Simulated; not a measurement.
# Cu3SnS4 (I-42m): from the listed cell to zero pressure, part 3 of 3

Aim: the volume at which the pressure of Cu3SnS4 (I-42m) vanishes.

DFT r²SCAN, scalar-relativistic, plane waves, PAW. The steps go on from the part before.

### 4 Next volume, run 3

File input.yaml:

```yaml
crystal:
  lattice:
    - [-2.6852933959, 2.6852933959, 5.4001459445]
    - [2.6852933959, -2.6852933959, 5.4001459445]
    - [2.6852933959, 2.6852933959, -5.4001459445]
  atoms:
    - { symbol: Cu, position: [0.75, 0.25, 0.5], spin: 0.05 }
    - { symbol: Cu, position: [0.25, 0.75, 0.5], spin: 0.05 }
    - { symbol: Cu, position: [0.5, 0.5, 0.0], spin: 0.05 }
    - { symbol: Sn, position: [0.0, 0.0, 0.0] }
    - { symbol: S, position: [0.3935166361, 0.3935166361, 0.524749973] }
    - { symbol: S, position: [0.6064833639, 0.1312333369, 0.0] }
    - { symbol: S, position: [0.8687666631, 0.8687666631, 0.475250027] }
    - { symbol: S, position: [0.1312333369, 0.6064833639, 0.0] }
basis:
  ecutwfc: 500
  ecutrho_ratio: 4
kpoints:
  mp_grid: { grid: [8, 8, 8] }
hamiltonian:
  xc: r2scan
scf:
  occupations: { method: gaussian, width: 0.05 }
output:
  forces: true
  stress: true
  eigenvalues: true
  populations: true
magnetization:
  spin_polarized: true
relax:
  f_tol: 0.01
  max_steps: 40
  cell: { stress_tol: 0.1, fix: [volume] }
```

Command:

```sh
dft run input.yaml --threads 8 --pin off --max-ram 22528MiB --backend cpu --events-out ev --progress --plain --runs-dir out
```

Log:

```text
Warning: RAYON_NUM_THREADS=8 ignored (pool sized by the plan → 8); use --threads N
[... 11 set-up lines as earlier in the session ...]
Crystal: 8 atoms, lattice volume = 155.758 Å³
Basis set: ecut = 500 eV, 3931 PW (Γ), exchange–correlation on 200×200×200 points (64 copies of the dense FFT grid, shifted against one another)
Bands: 58, of which v1, the nominal top of the filled ones, is band 48 counted from 1 (47 counted from 0)
[... 2 set-up lines as earlier in the session ...]
Magnetic group: BNS 121.327 (UNI 987), of the structure as read, at distance tolerance 5.4e-5 Å
k-points: 59 of 512 (time reversal used)
[... 11 set-up lines as earlier in the session ...]
Starting moments: Σ|m| = 0.15 μB on 3 of 8 sites
[... 2 set-up lines as earlier in the session ...]
SCF iter   1: F=—  HF=-29561.342046 eV  |F-HF|=—  |Δ(HF+E_count)|=         —  Δρ=5.35e-2 (↑5.35e-2 ↓5.29e-2)  dr2=1.49e1  dr2_τ=3.96e-2  dr2_m=2.63e-4  M=0.133 μB ∫|m|=0.144 μB  β_m=0.30  ethr=3.10e-3  ⟨swp⟩=6.5  Hψ=26924  notcnv=0  defer=56
preconditioner: auto → Kerker (q_TF=auto, 2.512 Å⁻¹)  [metal: Δε(μ)=0.009 eV  Ē_g=11.239 eV  σ=0.050 eV  W_gap=0.10  n_scr=36 (ndim 8)  ℏωp=25.1 eV  f_vac=0.001  D(μ)=5.87/eV (n_scr^D=36)]
spin=Collinear: Kerker preconditioning applied to the charge; magnetization (m = ρ↑ − ρ↓) channel mixes plain (no charge-response kernel on spin).
SCF iter   2: F=—  HF=-29559.734585 eV  |F-HF|=—  |Δ(HF+E_count)|=    1.61e0  Δρ=1.64e-2 (↑1.59e-2 ↓1.64e-2)  dr2=1.85e0  dr2_τ=1.22e-2  dr2_m=2.79e-3  M=0.100 μB ∫|m|=0.105 μB  β_m=0.30  ethr=3.10e-3  ⟨swp⟩=2.2  Hψ=13881  notcnv=0  defer=534  κ⁻¹=1.0e0(r=1)
SCF iter   3: F=—  HF=-29559.296992 eV  |F-HF|=—  |Δ(HF+E_count)|=   4.38e-1  Δρ=1.40e-2 (↑1.40e-2 ↓1.29e-2)  dr2=1.37e0  dr2_τ=1.35e-3  dr2_m=1.43e-3  M=0.098 μB ∫|m|=0.104 μB  β_m=0.30  ethr=1.95e-3  ⟨swp⟩=2.0  Hψ=10288  notcnv=0  defer=571  κ⁻¹=1.5e-2(r=2)
SCF iter   4: F=—  HF=-29559.053266 eV  |F-HF|=—  |Δ(HF+E_count)|=   2.44e-1  Δρ=5.56e-3 (↑3.94e-3 ↓5.56e-3)  dr2=1.10e-1  dr2_τ=2.86e-3  dr2_m=2.04e-3  M=0.078 μB ∫|m|=0.084 μB  β_m=0.30  ethr=1.44e-3  ⟨swp⟩=2.6  Hψ=10444  notcnv=0  defer=571  κ⁻¹=5.2e-4(r=3)
SCF iter   5: F=—  HF=-29559.110795 eV  |F-HF|=—  |Δ(HF+E_count)|=   5.75e-2  Δρ=6.45e-3 (↑4.48e-3 ↓6.45e-3)  dr2=1.60e-1  dr2_τ=2.53e-4  dr2_m=1.56e-3  M=0.069 μB ∫|m|=0.075 μB  β_m=0.30  ethr=1.16e-4  ⟨swp⟩=2.1  Hψ=10359  notcnv=0  defer=610  κ⁻¹=3.6e-4(r=4)
SCF iter   6: F=—  HF=-29559.108310 eV  |F-HF|=—  |Δ(HF+E_count)|=   2.48e-3  Δρ=4.47e-3 (↑2.87e-3 ↓4.47e-3)  dr2=8.42e-2  dr2_τ=1.68e-4  dr2_m=1.02e-3  M=0.063 μB ∫|m|=0.069 μB  β_m=0.30  ethr=1.16e-4  ⟨swp⟩=2.0  Hψ=6827  notcnv=0  defer=610  κ⁻¹=7.7e-5(r=5)
SCF iter   7: F=—  HF=-29559.103418 eV  |F-HF|=—  |Δ(HF+E_count)|=   4.89e-3  Δρ=3.50e-3 (↑2.22e-3 ↓3.50e-3)  dr2=5.54e-2  dr2_τ=1.15e-4  dr2_m=6.84e-4  M=0.057 μB ∫|m|=0.063 μB  β_m=0.30  ethr=8.86e-5  ⟨swp⟩=1.0  Hψ=6234  notcnv=0  defer=610  κ⁻¹=3.6e-6(r=6)
SCF iter   8: F=—  HF=-29559.095114 eV  |F-HF|=—  |Δ(HF+E_count)|=   8.30e-3  Δρ=2.54e-3 (↑2.54e-3 ↓1.55e-3)  dr2=1.60e-2  dr2_τ=4.70e-5  dr2_m=3.75e-4  M=0.055 μB ∫|m|=0.061 μB  β_m=0.30  ethr=5.83e-5  ⟨swp⟩=2.0  Hψ=9990  notcnv=0  defer=610  κ⁻¹=1.1e-7(r=7)
SCF iter   9: F=—  HF=-29559.095336 eV  |F-HF|=—  |Δ(HF+E_count)|=   2.22e-4  Δρ=1.49e-3 (↑1.49e-3 ↓6.29e-4)  dr2=4.47e-3  dr2_τ=2.12e-5  dr2_m=2.90e-4  M=0.050 μB ∫|m|=0.056 μB  β_m=1.04  ethr=1.68e-5  ⟨swp⟩=1.2  Hψ=7939  notcnv=0  defer=606
Mixer restart at iter 9: flushing history
spin-set hold released at iteration 9 (site moments contracting): the magnetisation degrees of freedom join the quasi-Newton model from the next iteration; the mixer history was flushed
SCF iter  10: F=—  HF=-29559.094958 eV  |F-HF|=—  |Δ(HF+E_count)|=   3.79e-4  Δρ=5.89e-4 (↑5.89e-4 ↓4.47e-4)  dr2=1.18e-3  dr2_τ=7.36e-6  dr2_m=8.66e-6  M=0.045 μB ∫|m|=0.051 μB  β_m=0.97  ethr=4.71e-6  ⟨swp⟩=1.0  Hψ=6226  notcnv=0  defer=606  κ⁻¹=1.0e0(r=1)
SCF iter  11: F=—  HF=-29559.094721 eV  |F-HF|=—  |Δ(HF+E_count)|=   2.37e-4  Δρ=3.55e-4 (↑3.55e-4 ↓2.56e-4)  dr2=4.32e-4  dr2_τ=7.72e-7  dr2_m=4.14e-6  M=0.037 μB ∫|m|=0.042 μB  β_m=1.20  ethr=1.24e-6  ⟨swp⟩=1.0  Hψ=6224  notcnv=0  defer=606  κ⁻¹=2.3e-2(r=2)
SCF iter  12: F=—  HF=-29559.094624 eV  |F-HF|=—  |Δ(HF+E_count)|=   9.69e-5  Δρ=1.80e-4 (↑8.86e-5 ↓1.80e-4)  dr2=4.41e-5  dr2_τ=1.85e-7  dr2_m=5.08e-6  M=0.026 μB ∫|m|=0.030 μB  β_m=1.20  ethr=4.55e-7  ⟨swp⟩=2.3  Hψ=9764  notcnv=0  defer=606  κ⁻¹=7.5e-3(r=3)
SCF iter  13: F=—  HF=-29559.094622 eV  |F-HF|=—  |Δ(HF+E_count)|=   2.14e-6  Δρ=8.89e-5 (↑6.05e-5 ↓8.89e-5)  dr2=1.18e-5  dr2_τ=9.25e-8  dr2_m=3.11e-6  M=0.027 μB ∫|m|=0.030 μB  β_m=1.20  ethr=4.65e-8  ⟨swp⟩=2.1  Hψ=10369  notcnv=0  defer=606  κ⁻¹=5.0e-4(r=4)
SCF iter  14: F=—  HF=-29559.094681 eV  |F-HF|=—  |Δ(HF+E_count)|=   5.91e-5  Δρ=5.27e-5 (↑5.27e-5 ↓4.49e-5)  dr2=5.98e-6  dr2_τ=3.32e-8  dr2_m=2.04e-6  M=0.022 μB ∫|m|=0.025 μB  β_m=1.20  ethr=1.24e-8  ⟨swp⟩=2.0  Hψ=11826  notcnv=0  defer=606  κ⁻¹=3.6e-4(r=5)
SCF iter  15: F=—  HF=-29559.094720 eV  |F-HF|=—  |Δ(HF+E_count)|=   3.89e-5  Δρ=6.42e-5 (↑1.96e-5 ↓6.42e-5)  dr2=9.57e-6  dr2_τ=1.13e-8  dr2_m=8.89e-7  M=0.015 μB ∫|m|=0.016 μB  β_m=1.20  ethr=6.29e-9  ⟨swp⟩=2.0  Hψ=10839  notcnv=0  defer=606  κ⁻¹=6.5e-5(r=6)
SCF iter  16: F=—  HF=-29559.094729 eV  |F-HF|=—  |Δ(HF+E_count)|=   8.78e-6  Δρ=3.71e-5 (↑3.71e-5 ↓1.22e-5)  dr2=1.28e-6  dr2_τ=6.56e-9  dr2_m=5.63e-7  M=0.010 μB ∫|m|=0.012 μB  β_m=1.20  ethr=6.29e-9  ⟨swp⟩=2.1  Hψ=9713  notcnv=0  defer=606  κ⁻¹=1.7e-5(r=7)
SCF iter  17: F=—  HF=-29559.094735 eV  |F-HF|=—  |Δ(HF+E_count)|=   6.10e-6  Δρ=3.20e-5 (↑3.20e-5 ↓9.28e-6)  dr2=1.14e-6  dr2_τ=3.43e-9  dr2_m=2.73e-7  M=0.007 μB ∫|m|=0.008 μB  β_m=1.20  ethr=1.34e-9  ⟨swp⟩=2.0  Hψ=11371  notcnv=0  defer=606  κ⁻¹=1.5e-5(r=8)
SCF iter  18: F=—  HF=-29559.094739 eV  |F-HF|=—  |Δ(HF+E_count)|=   4.36e-6  Δρ=7.45e-6 (↑6.66e-6 ↓7.45e-6)  dr2=1.96e-8  dr2_τ=2.92e-10  dr2_m=6.64e-8  M=0.004 μB ∫|m|=0.005 μB  β_m=1.20  ethr=1.05e-10  ⟨swp⟩=10.2  Hψ=35366  notcnv=0  κ⁻¹=7.3e-6(r=8)
SCF iter  19: F=—  HF=-29559.094740 eV  |F-HF|=—  |Δ(HF+E_count)|=   1.33e-6  Δρ=5.28e-6 (↑5.28e-6 ↓4.42e-6)  dr2=1.48e-8  dr2_τ=2.10e-10  dr2_m=2.85e-8  M=0.003 μB ∫|m|=0.003 μB  β_m=1.20  ethr=2.06e-11  ⟨swp⟩=4.1  Hψ=22236  notcnv=0  κ⁻¹=2.3e-6(r=8)
SCF iter  20: F=—  HF=-29559.094741 eV  |F-HF|=—  |Δ(HF+E_count)|=   7.70e-7  Δρ=3.28e-6 (↑1.43e-6 ↓3.28e-6)  dr2=8.20e-9  dr2_τ=1.07e-10  dr2_m=6.45e-9  M=0.001 μB ∫|m|=0.001 μB  β_m=1.20  ethr=1.56e-11  ⟨swp⟩=4.7  Hψ=24277  notcnv=0  κ⁻¹=1.4e-5(r=8)
SCF iter  21: F=—  HF=-29559.094741 eV  |F-HF|=—  |Δ(HF+E_count)|=   5.45e-8  Δρ=2.21e-6 (↑5.02e-7 ↓2.21e-6)  dr2=4.98e-9  dr2_τ=1.34e-11  dr2_m=1.88e-9  M=0.001 μB ∫|m|=0.001 μB  β_m=1.20  ethr=8.63e-12  ⟨swp⟩=3.5  Hψ=17708  notcnv=0  κ⁻¹=2.1e-5(r=8)
SCF iter  22: F=—  HF=-29559.094741 eV  |F-HF|=—  |Δ(HF+E_count)|=   1.57e-8  Δρ=1.08e-6 (↑1.08e-6 ↓4.32e-7)  dr2=7.82e-10  dr2_τ=4.02e-12  dr2_m=7.33e-10  M=0.001 μB ∫|m|=0.001 μB  β_m=1.20  ethr=5.24e-12  ⟨swp⟩=3.1  Hψ=16418  notcnv=0  κ⁻¹=1.2e-5(r=8)
SCF iter  23: F=—  HF=-29559.094741 eV  |F-HF|=—  |Δ(HF+E_count)|=   2.89e-8  Δρ=5.89e-7 (↑5.89e-7 ↓3.60e-7)  dr2=1.24e-10  dr2_τ=9.68e-13  dr2_m=3.03e-10  M=0.000 μB ∫|m|=0.000 μB  β_m=1.20  ethr=1.00e-12  ⟨swp⟩=3.2  Hψ=17774  notcnv=0  κ⁻¹=8.0e-6(r=8)
SCF iter  24: F=-29559.094741 eV  HF=-29559.094741 eV  |F-HF|=2.08e-9  |Δ(HF+E_count)|=   1.42e-8  Δρ=2.89e-7 (↑1.08e-7 ↓2.89e-7)  dr2=1.10e-10  dr2_τ=4.96e-13  dr2_m=3.93e-11  M=0.000 μB ∫|m|=0.000 μB  ethr=1.00e-12  ⟨swp⟩=3.2  Hψ=16544  notcnv=0
WARN: the starting moments were not kept: the SCF closed with an absolute magnetisation of 1.6e-4 μB, where they sum to 0.15 μB in size (3 sites). That is at most 0.1 of that sum. Measured as dr2_m measures the in/out step, that magnetisation stands 9.9e-9 eV from none, at or under the dr2_threshold of 1.0e-7 eV: it is no larger than a step whose dr2_m would equal this threshold. The system may hold no moment; this SCF shows only that its start led to no more than that. To try another start: raise the starting moments (crystal.atoms[].spin, magnetization.per_species, magnetization.initial_magnetization, or on a non-collinear deck that types none of these the spinor_matrix: blocks that start its atoms; where the total moment is fixed, keep their sum and leave initial_magnetization as it is; typed ones take the place of any that the run laid by itself, positive ones on a crystal's lanthanoids without a Hubbard term where scf.initial_density.shell_occupations: [] is typed) or, if the notice of its spin-set hold's release reads "site moments contracting" or "site moments show no strong build", lengthen the hold (scf.mixing.spin_hold: { on: { confirm: 4 } }). Each may lead to a state that holds a moment. A second SCF, from the converged charge density, with the starting moments and any scf.initial_density.shell_occupations laid on it anew, would have followed, and was not run: the deck does not ask for one (magnetization.retry_lost_moments is false, the default). To let it run, set magnetization.retry_lost_moments: true and run the deck again, where that key's refused combinations let it; where memory then withholds it, that run's warning says so.
SCF 1 converged in 24 iterations: F = -29559.094741 eV  dr2 = 1.10e-10
relax step   1: F+E_penalty+E_count = -29559.09474136 eV  Δ(F+E_penalty+E_count) = +0.000e0 eV  max|allowed force component| = 2.689e-2 eV/Å  Δτ_max = 0.0000 Å  P = -1.068 GPa  Ω = 155.758 Å³  fix = [volume]  reactions: volume -1.068 GPa  (24 SCF iters, dr2 threshold 1.00e-7 eV, accepted)
[... 15 lines left out ...]
relax step   2: F+E_penalty+E_count = -29559.09504987 eV  Δ(F+E_penalty+E_count) = -3.085e-4 eV  max|allowed force component| = 5.405e-3 eV/Å  Δτ_max = 0.0030 Å  P = -1.102 GPa  Ω = 155.758 Å³  energy of the carried Pulay correction = -2.154e-17 eV  fix = [volume]  reactions: volume -1.102 GPa  (7 SCF iters, dr2 threshold 4.52e-8 eV, accepted)
[... 13 lines left out ...]
relax step   3: F+E_penalty+E_count = -29559.09504874 eV  Δ(F+E_penalty+E_count) = +1.136e-6 eV  max|allowed force component| = 5.368e-3 eV/Å  Δτ_max = 0.0000 Å  P = -1.102 GPa  Ω = 155.758 Å³  fix = [volume]  reactions: volume -1.102 GPa  stress off target by 2.27e-3 GPa on what of the cell is left free  SCF on the basis re-selected at this cell (its energy is not comparable with the rows above)  (8 SCF iters)
basis re-selected at this cell: Δ(F+E_penalty+E_count) = +1.136e-6 eV, ΔP = -0.000 GPa vs the last step (what re-selecting the basis moved, of the pressure what is left beyond the Pulay correction that the steps carried, after the strain that the cell walked since its last selection, with what the two solves' SCF thresholds leave and, on support functions, any second-order correction that the steps lacked; it is no measure of the basis error at this ecutwfc). This SCF's stress stands 2.27e-3 GPa from its target on what of the cell is left free (relax.cell.stress_tol is 1.00e-1 GPa) and its largest allowed force component is 5.37e-3 eV/Å (relax.f_tol is 1.00e-2 eV/Å): within both
SCF converged after 8 iterations
Stability not checked: this state was not tested for a lower state beside it, because the mixer in use, unlike msr1, does not test its closes by its own steps (another_mixer; see scf.mixing.algorithm and scf.lower_state_search)
Magnetization: 0.0000 μB (47.5000 up, 47.5000 down)
Absolute magnetization: 0.0000 μB (∫|ρ↑−ρ↓|, with the PAW one-centre terms)
Spin contamination: 0.0000 ħ² per cell (⟨S²⟩ above its minimum at these occupations)
Per-site moments (μB) at R_I (Å): [(3.685727879466305e-7, 0.9458687638252652), (3.685727881555468e-7, 0.9458687638252652), (3.9075776710609213e-7, 0.9460605779579672), (-9.079901054270714e-9, 1.0097277562874607), (1.452221948961529e-7, 0.9458687638252654), (1.4522219464482743e-7, 0.9458687638252652), (1.4522219469727918e-7, 0.9458687638252654), (1.4522219482481312e-7, 0.9458687638252652)]
Free energy (F): -29559.095049 eV
Harris-Foulkes:  -29559.095049 eV  (|F-HF|=9.46e-11)
Internal energy: -29559.088732 eV  (E = F + TS)
E sigma→0 (E₀):  -29559.091891 eV
Entropy (-TS):   -0.006316 eV (-0.790 meV/atom)
Fermi energy:    8.117659 eV
--- Per-component energies (eV) ---
  E_band       = -1706.358880
  E_kinetic    = 1509.368622
  E_local      = -18503.993811  (includes V_loc(G=0)·N_el)
  E_nonlocal   = 1283.182160
  E_hartree    = 8344.872059
  E_xc         = -988.095047
  E_vxc        = -849.094261  (∫ρ·V_xc dr)
  E_paw        = -11647.807893  (= ΣΔE_a)
  E_vpaw       = -1885.824447  (= ΣTr[D̂ρ^β])
  E_aug_tail   = 0.000441  (compensation charges beyond the density's cutoff)
  E_vtau       = 50.259855  (kinetic-family band-sum trace: ∫τ·v_τ [+ j·A + Jᵃ·Aᵃ] dr)
  E_ewald      = -9556.008192
  E_core_change = -0.607071  (= ΣΔE_core)
  E_smearing   = -0.006316  (= −TS)
  E_closure    = 0.000000  (closes the sum)
  Σ components = -29559.095049   (vs F -29559.095049, Δ=0.00e0)
--- Forces (eV/Å), atoms counted from 1 ---
  atom   1  Cu    -0.00000000    -0.00000000     0.00000000
  atom   2  Cu    -0.00000000     0.00000000     0.00000000
  atom   3  Cu    -0.00000000     0.00000000     0.00000000
  atom   4  Sn     0.00000000    -0.00000000     0.00000000
  atom   5  S      0.00536759     0.00536759     0.00456902
  atom   6  S      0.00536759    -0.00536759    -0.00456902
  atom   7  S     -0.00536759    -0.00536759     0.00456902
  atom   8  S     -0.00536759     0.00536759    -0.00456902
  max |Σ_I F_I| component: 2.60e-17 eV/Å
--- Stress (GPa, compression-positive) ---
       -1.103528       0.000000      -0.000000
       -0.000000      -1.103528      -0.000000
        0.000000      -0.000000      -1.100128
  P = ⅓ Tr σ = -1.1024 GPa (-11.024 kbar)
--- Band table (eV; the first three rows and the last of 118) ---
  k-point 0 ↑: bands = ["-107.5922", "-107.5922", "-107.5885", "-63.4704", "-63.4399", "-63.4399", "-63.4396", "-63.4396", "-63.4139", "-63.4138", "-63.4067", "-63.4067", "-14.6497", "-14.6497", "-14.6483", "-14.5587", "-14.5583", "-6.8181", "-5.2474", "-5.2149", "-5.2149", "0.2031", "2.6506", "2.7475", "3.0306", "3.5748", "3.7808", "3.7808", "4.1619", "4.1619", "4.1648", "4.3070", "4.3070", "5.8344", "5.8493", "5.8950", "6.0155", "6.0398", "6.0634", "6.0634", "6.1290", "6.5434", "6.5434", "6.6034", "6.8066", "8.5915", "8.6005", "8.6005", "9.0605", "10.8311", "12.0859", "12.4923", "12.4923", "13.9661", "13.9894", "14.3654", "14.3654", "15.3329"]
[... 3 lines left out ...]
--- Relaxed structure (2 steps of the walk, 2 accepted, 1 SCFs on fresh bases) ---
  F+E_penalty+E_count = -29559.09504874 eV   max|allowed force component| = 5.368e-3 eV/Å   (the final SCF, on the basis selected at the relaxed cell)
  cell:  # Å, volume = 155.7575 Å³
    - [-2.6850650401902674, 2.6850650401902674, 5.401064511893459]
    - [2.6850650401902674, -2.6850650401902674, 5.401064511893459]
    - [2.6850650401902674, 2.6850650401902674, -5.401064511893459]
  atoms:
    - { symbol: Cu, position: [0.75, 0.25000000000000006, 0.5] }
    - { symbol: Cu, position: [0.25000000000000006, 0.75, 0.5] }
    - { symbol: Cu, position: [0.5, 0.5, 1.0093889313369492e-20] }
    - { symbol: Sn, position: [5.1021962774035565e-21, -1.5085582349336155e-20, 1.0093889313369803e-20] }
    - { symbol: S, position: [0.39399595220002787, 0.39399595220002787, 0.5253758113442193] }
    - { symbol: S, position: [0.6060040477999721, 0.13137985914419134, 0.0] }
    - { symbol: S, position: [0.8686201408558085, 0.8686201408558085, 0.47462418865578077] }
    - { symbol: S, position: [0.13137985914419134, 0.6060040477999721, 0.0] }
--- Löwdin populations: 8 sites ---
  site symbol       q [e]    m [muB]
     0     Cu     18.3061     0.0000
     1     Cu     18.3061     0.0000
     2     Cu     18.3052     0.0000
     3     Sn     13.1674    -0.0000
     4      S      6.5679     0.0000
     5      S      6.5679     0.0000
     6      S      6.5679     0.0000
     7      S      6.5679     0.0000
  spilling = 0.006777 (of n_electrons = 95.000000)
```

It took 2.2 min on 8 threads of Intel Xeon Platinum 8375C at 2.90GHz (Ice Lake), shared host; peak memory 1.9 GiB.

The steps of the relaxation:

```tsv
step	energy from step 1 (meV/atom)	largest force component (eV/Å)	pressure (GPa)	volume (Å³/atom)
1	0.0	0.027	-1.07	19.470
2	0.0	0.005	-1.10	19.470
3	0.0	0.005	-1.10	19.470
```

Step 1 is the start. Step 3 repeats the geometry before it on a plane-wave basis chosen anew for the final cell, which leaves the energy as it was.

This gives: volume 19.470 Å³/atom, pressure -1.10 GPa, metallic, no moment left.

### 5 A new volume, run 4

File input.yaml:

```yaml
crystal:
  lattice:
    - [-2.6724549232, 2.6724549232, 5.3756989977]
    - [2.6724549232, -2.6724549232, 5.3756989977]
    - [2.6724549232, 2.6724549232, -5.3756989977]
  atoms:
    - { symbol: Cu, position: [0.75, 0.25, 0.5], spin: 0.05 }
    - { symbol: Cu, position: [0.25, 0.75, 0.5], spin: 0.05 }
    - { symbol: Cu, position: [0.5, 0.5, 0.0], spin: 0.05 }
    - { symbol: Sn, position: [0.0, 0.0, 0.0] }
    - { symbol: S, position: [0.3939959522, 0.3939959522, 0.5253758113] }
    - { symbol: S, position: [0.6060040478, 0.1313798591, 0.0] }
    - { symbol: S, position: [0.8686201409, 0.8686201409, 0.4746241887] }
    - { symbol: S, position: [0.1313798591, 0.6060040478, 0.0] }
basis:
  ecutwfc: 500
  ecutrho_ratio: 4
kpoints:
  mp_grid: { grid: [8, 8, 8] }
hamiltonian:
  xc: r2scan
scf:
  occupations: { method: gaussian, width: 0.05 }
output:
  forces: true
  stress: true
  eigenvalues: true
  populations: true
magnetization:
  spin_polarized: true
relax:
  f_tol: 0.01
  max_steps: 40
  cell: { stress_tol: 0.1, fix: [volume] }
```

Command:

```sh
dft run input.yaml --threads 8 --pin off --max-ram 22528MiB --backend cpu --events-out ev --progress --plain --runs-dir out
```

Log, shortened:

```text
Warning: RAYON_NUM_THREADS=8 ignored (pool sized by the plan → 8); use --threads N
[...]
[... 5 set-up lines as earlier in the session ...]
[...]
Crystal: 8 atoms, lattice volume = 153.573 Å³
[...]
WARN: the starting moments were not kept: the SCF closed with an absolute magnetisation of 1.2e-4 μB, where they sum to 0.15 μB in size (3 sites). That is at most 0.1 of that sum. Measured as dr2_m measures the in/out step, that magnetisation stands 5.4e-9 eV from none, at or under the [...]
    - { symbol: S, position: [0.6054666431135011, 0.13157485998196242, 0.0] }
    - { symbol: S, position: [0.8684251400180375, 0.8684251400180375, 0.47389178313153874] }
    - { symbol: S, position: [0.13157485998196242, 0.6054666431135011, 0.0] }
--- Löwdin populations: 8 sites ---
  site symbol       q [e]    m [muB]
     0     Cu     18.3052     0.0000
     1     Cu     18.3052     0.0000
     2     Cu     18.3041     0.0000
     3     Sn     13.1668    -0.0000
     4      S      6.5660     0.0000
     5      S      6.5660     0.0000
     6      S      6.5660     0.0000
     7      S      6.5660     0.0000
  spilling = 0.006891 (of n_electrons = 95.000000)
```

Run time: 2.3 min. Hardware: 8 threads of Intel Xeon Platinum 8375C at 2.90GHz (Ice Lake), shared host; peak memory 1.8 GiB.

Step by step:

```tsv
step	energy from step 1 (meV/atom)	largest force component (eV/Å)	pressure (GPa)	volume (Å³/atom)
1	0.0	0.029	0.04	19.197
2	0.0	0.007	0.00	19.197
3	0.0	0.007	0.00	19.197
```

Step 1 is the start. Step 3 repeats the geometry before it on a plane-wave basis chosen anew for the final cell, which leaves the energy as it was. The run keeps the 8 symmetry operations that it found, so it can't reach a distortion that breaks them.

This gives: volume 19.197 Å³/atom, pressure 0.00 GPa, no gap, no moment left.

### 6 The runs together

```tsv
run	functional	volume (Å³/atom)	pressure (GPa)	energy from the first of its functional (meV/atom)	k mesh
1	PBE	19.755	-0.02	0.0	6×6×6
2	r2SCAN	19.755	-2.17	0.0	8×8×8
3	r2SCAN	19.470	-1.10	-2.9	8×8×8
4	r2SCAN	19.197	0.00	-3.9	8×8×8
```

The functional changes along the chain: a cheaper one finds the volume first.

### 7 Outcome

This closing draws on all 3 parts. Changes of volume or cell count from the first structure of part 1.

| quantity | value |
| --- | --- |
| volume | 19.197 Å³/atom |
| pressure | 0.00 GPa |
| conventional cell | a = 5.344 Å, b = 5.344 Å, c = 10.753 Å, α = 90.00°, β = 90.00°, γ = 90.00° |
| gap on the mesh | none (metal) |

**Reading.** The volume went from 19.78 to 19.20 Å³/atom (-3.0 %), where 0.00 GPa is left. A run loses the moments it was seeded with; other starts can end magnetic. 
